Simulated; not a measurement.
# An S vacancy in zincblende CdS, 63 atoms, charge 0, part 2 of 2

PAW. The steps go on from the part before.

## Step 4: Elastic band between the two sites

in.yaml

```yaml
crystal:
  lattice:
    - [11.648985, 0.000000, 0.000000]
    - [0.000000, 11.648985, 0.000000]
    - [0.000000, 0.000000, 11.648985]
  atoms:
    - { symbol: Cd, position: [0.999977, 0.999960, 0.999924] }
    - { symbol: Cd, position: [0.996915, 0.997146, 0.501399] }
    - { symbol: Cd, position: [0.996926, 0.501541, 0.997122] }
    - { symbol: Cd, position: [0.998262, 0.501061, 0.500915] }
    - { symbol: Cd, position: [0.501461, 0.997145, 0.996919] }
    - { symbol: Cd, position: [0.500841, 0.998488, 0.501049] }
    - { symbol: Cd, position: [0.500893, 0.501166, 0.998328] }
    - { symbol: Cd, position: [0.521864, 0.521742, 0.521978] }
    - { symbol: Cd, position: [0.250622, 0.250788, 0.000012] }
    - { symbol: Cd, position: [0.253652, 0.253726, 0.501835] }
    - { symbol: Cd, position: [0.253204, 0.748634, 0.997041] }
    - { symbol: Cd, position: [0.251879, 0.749860, 0.500844] }
    - { symbol: Cd, position: [0.748334, 0.253293, 0.996781] }
    - { symbol: Cd, position: [0.749870, 0.252149, 0.500831] }
    - { symbol: Cd, position: [0.749719, 0.749791, 0.997525] }
    - { symbol: Cd, position: [0.727397, 0.727683, 0.521944] }
    - { symbol: Cd, position: [0.250590, 0.000169, 0.250647] }
    - { symbol: Cd, position: [0.253356, 0.997097, 0.748284] }
    - { symbol: Cd, position: [0.253705, 0.501981, 0.253745] }
    - { symbol: Cd, position: [0.251837, 0.501069, 0.749909] }
    - { symbol: Cd, position: [0.748274, 0.997049, 0.253237] }
    - { symbol: Cd, position: [0.749702, 0.997539, 0.749637] }
    - { symbol: Cd, position: [0.749895, 0.501113, 0.251959] }
    - { symbol: Cd, position: [0.727381, 0.522265, 0.727405] }
    - { symbol: Cd, position: [0.000061, 0.250874, 0.250689] }
    - { symbol: Cd, position: [0.996914, 0.253295, 0.748504] }
    - { symbol: Cd, position: [0.996972, 0.748604, 0.253205] }
    - { symbol: Cd, position: [0.997399, 0.749863, 0.749822] }
    - { symbol: Cd, position: [0.501586, 0.253826, 0.253648] }
    - { symbol: Cd, position: [0.500922, 0.252080, 0.749813] }
    - { symbol: Cd, position: [0.500795, 0.750001, 0.251983] }
    - { symbol: Cd, position: [0.522051, 0.727507, 0.727390] }
    - { symbol: S, position: [0.124969, 0.125219, 0.125056] }
    - { symbol: S, position: [0.124911, 0.125117, 0.624946] }
    - { symbol: S, position: [0.125005, 0.625090, 0.125057] }
    - { symbol: S, position: [0.124765, 0.625289, 0.625214] }
    - { symbol: S, position: [0.624847, 0.125229, 0.125013] }
    - { symbol: S, position: [0.625246, 0.125101, 0.625118] }
    - { symbol: S, position: [0.625129, 0.625331, 0.124991] }
    - { symbol: S, position: [0.376142, 0.376449, 0.124842] }
    - { symbol: S, position: [0.382364, 0.382588, 0.623169] }
    - { symbol: S, position: [0.375825, 0.874012, 0.125088] }
    - { symbol: S, position: [0.382414, 0.867574, 0.627464] }
    - { symbol: S, position: [0.873639, 0.375816, 0.125077] }
    - { symbol: S, position: [0.867641, 0.382549, 0.627576] }
    - { symbol: S, position: [0.873709, 0.873914, 0.124711] }
    - { symbol: S, position: [0.867297, 0.867339, 0.621766] }
    - { symbol: S, position: [0.376161, 0.124977, 0.376232] }
    - { symbol: S, position: [0.375817, 0.125280, 0.873744] }
    - { symbol: S, position: [0.382623, 0.623065, 0.382659] }
    - { symbol: S, position: [0.382344, 0.627752, 0.867635] }
    - { symbol: S, position: [0.873707, 0.125258, 0.375710] }
    - { symbol: S, position: [0.873760, 0.124643, 0.873778] }
    - { symbol: S, position: [0.867626, 0.627756, 0.382462] }
    - { symbol: S, position: [0.867266, 0.621850, 0.867370] }
    - { symbol: S, position: [0.124976, 0.376388, 0.376285] }
    - { symbol: S, position: [0.125012, 0.375969, 0.873834] }
    - { symbol: S, position: [0.125075, 0.873919, 0.375832] }
    - { symbol: S, position: [0.124828, 0.873928, 0.873644] }
    - { symbol: S, position: [0.623012, 0.382608, 0.382341] }
    - { symbol: S, position: [0.627430, 0.382635, 0.867608] }
    - { symbol: S, position: [0.627349, 0.867820, 0.382492] }
    - { symbol: S, position: [0.621854, 0.867336, 0.867271] }
  symmetry: { detect: false }
kpoints:
  mp_grid: { grid: [1, 1, 1], shift: [0.25, 0.25, 0.25] }
hamiltonian:
  xc: pbesol
scf:
  occupations: { method: fermi_dirac, width: 0.01 }
neb:
  images: 5
  f_tol: 0.06
  max_iterations: 90
  relax_end_points: true
  final_atoms:
    - { symbol: Cd, position: [0.999977, 0.999960, 0.999924] }
    - { symbol: Cd, position: [0.996915, 0.997146, 0.501399] }
    - { symbol: Cd, position: [0.996926, 0.501541, 0.997122] }
    - { symbol: Cd, position: [0.998262, 0.501061, 0.500915] }
    - { symbol: Cd, position: [0.501461, 0.997145, 0.996919] }
    - { symbol: Cd, position: [0.500841, 0.998488, 0.501049] }
    - { symbol: Cd, position: [0.500893, 0.501166, 0.998328] }
    - { symbol: Cd, position: [0.521864, 0.521742, 0.521978] }
    - { symbol: Cd, position: [0.250622, 0.250788, 0.000012] }
    - { symbol: Cd, position: [0.253652, 0.253726, 0.501835] }
    - { symbol: Cd, position: [0.253204, 0.748634, 0.997041] }
    - { symbol: Cd, position: [0.251879, 0.749860, 0.500844] }
    - { symbol: Cd, position: [0.748334, 0.253293, 0.996781] }
    - { symbol: Cd, position: [0.749870, 0.252149, 0.500831] }
    - { symbol: Cd, position: [0.749719, 0.749791, 0.997525] }
    - { symbol: Cd, position: [0.727397, 0.727683, 0.521944] }
    - { symbol: Cd, position: [0.250590, 0.000169, 0.250647] }
    - { symbol: Cd, position: [0.253356, 0.997097, 0.748284] }
    - { symbol: Cd, position: [0.253705, 0.501981, 0.253745] }
    - { symbol: Cd, position: [0.251837, 0.501069, 0.749909] }
    - { symbol: Cd, position: [0.748274, 0.997049, 0.253237] }
    - { symbol: Cd, position: [0.749702, 0.997539, 0.749637] }
    - { symbol: Cd, position: [0.749895, 0.501113, 0.251959] }
    - { symbol: Cd, position: [0.727381, 0.522265, 0.727405] }
    - { symbol: Cd, position: [0.000061, 0.250874, 0.250689] }
    - { symbol: Cd, position: [0.996914, 0.253295, 0.748504] }
    - { symbol: Cd, position: [0.996972, 0.748604, 0.253205] }
    - { symbol: Cd, position: [0.997399, 0.749863, 0.749822] }
    - { symbol: Cd, position: [0.501586, 0.253826, 0.253648] }
    - { symbol: Cd, position: [0.500922, 0.252080, 0.749813] }
    - { symbol: Cd, position: [0.500795, 0.750001, 0.251983] }
    - { symbol: Cd, position: [0.522051, 0.727507, 0.727390] }
    - { symbol: S, position: [0.124969, 0.125219, 0.125056] }
    - { symbol: S, position: [0.124911, 0.125117, 0.624946] }
    - { symbol: S, position: [0.125005, 0.625090, 0.125057] }
    - { symbol: S, position: [0.124765, 0.625289, 0.625214] }
    - { symbol: S, position: [0.624847, 0.125229, 0.125013] }
    - { symbol: S, position: [0.625246, 0.125101, 0.625118] }
    - { symbol: S, position: [0.625129, 0.625331, 0.124991] }
    - { symbol: S, position: [0.376142, 0.376449, 0.124842] }
    - { symbol: S, position: [0.382364, 0.382588, 0.623169] }
    - { symbol: S, position: [0.375825, 0.874012, 0.125088] }
    - { symbol: S, position: [0.382414, 0.867574, 0.627464] }
    - { symbol: S, position: [0.873639, 0.375816, 0.125077] }
    - { symbol: S, position: [0.867641, 0.382549, 0.627576] }
    - { symbol: S, position: [0.873709, 0.873914, 0.124711] }
    - { symbol: S, position: [0.867297, 0.867339, 0.621766] }
    - { symbol: S, position: [0.376161, 0.124977, 0.376232] }
    - { symbol: S, position: [0.375817, 0.125280, 0.873744] }
    - { symbol: S, position: [0.382623, 0.623065, 0.382659] }
    - { symbol: S, position: [0.382344, 0.627752, 0.867635] }
    - { symbol: S, position: [0.873707, 0.125258, 0.375710] }
    - { symbol: S, position: [0.873760, 0.124643, 0.873778] }
    - { symbol: S, position: [0.867626, 0.627756, 0.382462] }
    - { symbol: S, position: [0.867266, 0.621850, 0.867370] }
    - { symbol: S, position: [0.124976, 0.376388, 0.376285] }
    - { symbol: S, position: [0.125012, 0.375969, 0.873834] }
    - { symbol: S, position: [0.125075, 0.873919, 0.375832] }
    - { symbol: S, position: [0.124828, 0.873928, 0.873644] }
    - { symbol: S, position: [0.623012, 0.382608, 0.382341] }
    - { symbol: S, position: [0.627430, 0.382635, 0.867608] }
    - { symbol: S, position: [0.627349, 0.867820, 0.382492] }
    - { symbol: S, position: [0.625000, 0.625000, 0.625000] }
```

Started as:

```console
$ dft run in.yaml --threads 8 --pin off --max-ram 118750MiB --runs-dir r --events-out ev --progress --plain --backend cuda --devices 0, --max-vram 170GiB
```

The log of this run was not kept. Its report gave:

```csv
item,value
plane waves,31031
k points,1
bands,496
electrons,826
SCF iterations of the last step,5
free energy (eV),-289357.5901
E at zero smearing (eV),-289357.5901
Fermi energy (eV),8.030
largest force (eV/Å),0.012 on atom 32
```

Wall time 47 s (1 × NVIDIA GB200 with 8 threads of Arm Neoverse-V2, shared host); peak host memory 3.1 GiB.

Images of the final band:

```
image  path (Å)  energy (eV)  S63: x       y   z (Å)
    0      0.00        0.000   7.245  10.101  10.099
    1      1.16        0.099   7.346  10.113  10.111
    2      2.31        0.838   7.476   9.756   9.755
    3      3.47        1.914   7.726   9.075   9.074
    4      4.60        1.447   7.808   8.465   8.464
    5      5.74        0.783   7.410   7.822   7.820
    6      6.88        0.002   7.271   7.351   7.350
```

At the highest image the nearest atoms to S63 are Cd32 at 2.45 Å, Cd22 at 2.63 Å, Cd15 at 2.63 Å, Cd24 at 2.99 Å, Cd16 at 3.00 Å.

The barrier read from these images is 1.91 eV, at the single k point (¼, ¼, ¼) in a cell of 63 atoms.

## Step 5: HSE06 on the same atoms

in.yaml

```yaml
crystal:
  lattice:
    - [11.648985, 0.000000, 0.000000]
    - [0.000000, 11.648985, 0.000000]
    - [0.000000, 0.000000, 11.648985]
  atoms:
    - { symbol: Cd, position: [0.994827, 0.001447, 0.001319] }
    - { symbol: Cd, position: [0.008556, 0.003095, 0.489547] }
    - { symbol: Cd, position: [0.008570, 0.489655, 0.002983] }
    - { symbol: Cd, position: [0.997476, 0.496882, 0.496770] }
    - { symbol: Cd, position: [0.509068, 0.980346, 0.980198] }
    - { symbol: Cd, position: [0.501148, 0.996630, 0.502521] }
    - { symbol: Cd, position: [0.501147, 0.502643, 0.996487] }
    - { symbol: Cd, position: [0.476172, 0.468207, 0.468077] }
    - { symbol: Cd, position: [0.255023, 0.246183, 0.999586] }
    - { symbol: Cd, position: [0.251295, 0.249099, 0.499729] }
    - { symbol: Cd, position: [0.242443, 0.749920, 0.014106] }
    - { symbol: Cd, position: [0.246228, 0.749994, 0.500114] }
    - { symbol: Cd, position: [0.743990, 0.253469, 0.992682] }
    - { symbol: Cd, position: [0.751709, 0.246389, 0.503271] }
    - { symbol: Cd, position: [0.751562, 0.743732, 0.983572] }
    - { symbol: Cd, position: [0.751029, 0.736234, 0.541108] }
    - { symbol: Cd, position: [0.255023, 0.999701, 0.246062] }
    - { symbol: Cd, position: [0.242432, 0.014248, 0.749801] }
    - { symbol: Cd, position: [0.251298, 0.499859, 0.248978] }
    - { symbol: Cd, position: [0.246208, 0.500241, 0.749879] }
    - { symbol: Cd, position: [0.743988, 0.992818, 0.253331] }
    - { symbol: Cd, position: [0.751494, 0.983664, 0.743682] }
    - { symbol: Cd, position: [0.751692, 0.503371, 0.246286] }
    - { symbol: Cd, position: [0.750993, 0.541309, 0.736079] }
    - { symbol: Cd, position: [0.999095, 0.248648, 0.248525] }
    - { symbol: Cd, position: [0.986478, 0.253564, 0.749597] }
    - { symbol: Cd, position: [0.986499, 0.749731, 0.253434] }
    - { symbol: Cd, position: [0.012570, 0.753755, 0.753615] }
    - { symbol: Cd, position: [0.501959, 0.239134, 0.239004] }
    - { symbol: Cd, position: [0.510790, 0.254087, 0.753345] }
    - { symbol: Cd, position: [0.510795, 0.753483, 0.253931] }
    - { symbol: Cd, position: [0.455500, 0.802906, 0.802762] }
    - { symbol: S, position: [0.125590, 0.123946, 0.123826] }
    - { symbol: S, position: [0.117856, 0.134097, 0.622762] }
    - { symbol: S, position: [0.117867, 0.622891, 0.133965] }
    - { symbol: S, position: [0.124351, 0.621616, 0.621484] }
    - { symbol: S, position: [0.624587, 0.113324, 0.113189] }
    - { symbol: S, position: [0.626946, 0.120215, 0.628285] }
    - { symbol: S, position: [0.626949, 0.628391, 0.120096] }
    - { symbol: S, position: [0.377843, 0.375170, 0.123552] }
    - { symbol: S, position: [0.376985, 0.373816, 0.628016] }
    - { symbol: S, position: [0.382277, 0.872420, 0.125751] }
    - { symbol: S, position: [0.362735, 0.882596, 0.624807] }
    - { symbol: S, position: [0.872253, 0.371444, 0.123016] }
    - { symbol: S, position: [0.864716, 0.383904, 0.625606] }
    - { symbol: S, position: [0.865718, 0.871736, 0.119005] }
    - { symbol: S, position: [0.895979, 0.877528, 0.620976] }
    - { symbol: S, position: [0.377843, 0.123678, 0.375039] }
    - { symbol: S, position: [0.382274, 0.125896, 0.872284] }
    - { symbol: S, position: [0.377000, 0.628149, 0.373680] }
    - { symbol: S, position: [0.362742, 0.624935, 0.882454] }
    - { symbol: S, position: [0.872254, 0.123136, 0.371319] }
    - { symbol: S, position: [0.865710, 0.119125, 0.871610] }
    - { symbol: S, position: [0.864736, 0.625722, 0.383760] }
    - { symbol: S, position: [0.896012, 0.621077, 0.877385] }
    - { symbol: S, position: [0.125885, 0.373571, 0.373444] }
    - { symbol: S, position: [0.126951, 0.366013, 0.872137] }
    - { symbol: S, position: [0.126953, 0.872262, 0.365903] }
    - { symbol: S, position: [0.130601, 0.881425, 0.881295] }
    - { symbol: S, position: [0.628933, 0.366187, 0.366082] }
    - { symbol: S, position: [0.633359, 0.393451, 0.863791] }
    - { symbol: S, position: [0.633349, 0.863929, 0.393312] }
    - { symbol: S, position: [0.663259, 0.779045, 0.778960] }
  symmetry: { detect: false }
kpoints:
  mp_grid: { grid: [1, 1, 1], shift: [0.25, 0.25, 0.25] }
hamiltonian:
  xc: hse06
scf:
  occupations: { method: fermi_dirac, width: 0.01 }
output:
  forces: true
  eigenvalues: true
  populations: true
  eigenstates: { kpoints: [[0.25, 0.25, 0.25]], e_range: [-6.0, 6.0], localisation: true }
```

Started as:

```console
$ dft run in.yaml --threads 8 --pin off --max-ram 118750MiB --runs-dir r --events-out ev --progress --plain --backend cuda --devices 0, --max-vram 170GiB
```

From the report of the run (the log itself wasn't saved):

```csv
item,value
plane waves,31031
k points,1
bands,496
electrons,826
SCF iterations,24
outer exchange loops,3
free energy (eV),-292282.2086
E at zero smearing (eV),-292282.2086
Fermi energy (eV),8.223
largest force (eV/Å),0.107 on atom 8
```

Wall time 33 s (1 × NVIDIA GB200 with 8 threads of Arm Neoverse-V2, shared host); peak host memory 4.9 GiB.

At the single k point (¼, ¼, ¼) the filled levels end at 7.718 eV and the empty ones begin at 8.728 eV, a spacing of 1.01 eV.

Frontier states and how far they spread:

```csv
level (eV),spin,filling,atoms sharing it,main element,its share,largest atom
0.00,both,2.00,14.3,Cd,0.62,Cd5 (0.15)
1.01,both,0.00,13.2,Cd,0.60,S63 (0.14)
1.61,both,0.00,52.8,Cd,0.57,–
```

## Step 6: Summary of results

What follows sums up all 2 parts.

| level | time | top filled to lowest empty (eV) |
| --- | --- | --- |
| PBEsol, relaxation | 4.7 s (GPU) | 1.87 |
| HSE06 | 33 s (GPU) | 2.83 |
| HSE06, at the band's top | 33 s (GPU) | 1.01 |

```
                   quantity                             value
                 relaxation  5 recorded steps, 0.86 eV gained
              largest shift                     0.45 Å (Cd24)
barrier forwards, backwards                     1.91, 1.91 eV
                       jump                       S by 3.89 Å
            band iterations                                14
    top less start by HSE06                           2.48 eV
```

**In words.** The relaxation lowers the energy by 0.86 eV; the largest shift is 0.45 Å (Cd24). The PBEsol barrier is 1.91 eV forwards and 1.91 eV back, about 74 times kT at 300 K. The cell's size and k points aren't converged for it. The top is a first-order saddle. On the same two geometries HSE06 gives 2.48 eV. At the same k points, PBEsol gives a spacing 0.95 eV smaller than the 2.83 eV of HSE06. In a defect cell this spacing can involve defect levels, so it need not be the gap.
